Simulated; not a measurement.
# TiCuS2: the cost of one run

Computed with an electronic-structure code (DFT LDA+U (U_eff = 1 eV on Ti d), plane waves, PAW, unless a step's input says otherwise).

**1. The structure to begin with**

Symmetry: R-3m, No. 166, trigonal system. The conventional cell has a = 3.621 Å, b = 3.621 Å, c = 19.716 Å, α = 90.00°, β = 90.00°, γ = 120.00°. Cu (site symmetry -3m) has 6 S at 2.87 Å in its first shell of neighbours. Ti (site symmetry -3m) is surrounded by 6 S at 2.47 Å. Around S (site symmetry 3m) lie 3 Ti at 2.47 Å and 3 Cu at 2.87 Å.

Coordinates:

```xyz
8
Lattice="1.8103 1.0452 6.5721 -1.8103 1.0452 6.5721 0.0000 -4.1807 13.1443" Properties=species:S:1:pos:R:3 pbc="T T T"
Cu    0.0000    0.0000    9.8582
Ti    0.0000    0.0000    0.0000
S     0.0000    0.0000    5.2584
S     0.0000    0.0000   14.4580
Cu    0.0000   -2.0904   16.4303
Ti    0.0000   -2.0904    6.5721
S     0.0000   -2.0904   11.8305
S     0.0000   -2.0904   21.0302
```

Magnetic order typed: antiferromagnetic, doubled cell 0 0 1/2.

**2. From atoms, symmetry kept, no search**

The input, input.yaml:

```yaml
crystal:
  lattice:
    - [1.81031522, 1.04518598, 6.57213507]
    - [-1.81031522, 1.04518598, 6.57213507]
    - [0.0, -4.18074392, 13.14427014]
  atoms:
    - { symbol: Cu, position: [0.5, 0.5, 0.25] }
    - { symbol: Ti, position: [0.0, 0.0, 0.0], spin: 1.0 }
    - { symbol: S, position: [0.2667, 0.2667, 0.13335] }
    - { symbol: S, position: [0.7333, 0.7333, 0.36665] }
    - { symbol: Cu, position: [0.5, 0.5, 0.75] }
    - { symbol: Ti, position: [0.0, 0.0, 0.5], spin: -1.0 }
    - { symbol: S, position: [0.2667, 0.2667, 0.63335] }
    - { symbol: S, position: [0.7333, 0.7333, 0.86665] }
basis:
  ecutwfc: 420
  ecutrho_ratio: 4
kpoints:
  mp_grid: { grid: [6, 6, 3] }
hamiltonian:
  xc: lda
  hubbard:
    sites: [{ site: 1, l: d, u_eff: 1.0 }, { site: 5, l: d, u_eff: 1.0 }]
scf:
  occupations: { method: gaussian, width: 0.05 }
  lower_state_search: "off"
  max_iter: 150
output:
  forces: true
  stress: true
  eigenvalues: true
  populations: true
  hubbard: { sites: [{ site: 1, l: d }, { site: 5, l: d }] }
magnetization:
  spin_polarized: true
```

On the command line:

```bash
$ dft run input.yaml --threads 4 --pin off --max-ram 6144MiB --backend cpu --events-out ev --progress --plain --runs-dir out
```

What time and memory should one allow on 4 threads of Arm Neoverse V2, shared host?

About 13 s, with a peak of 0.97 GiB.
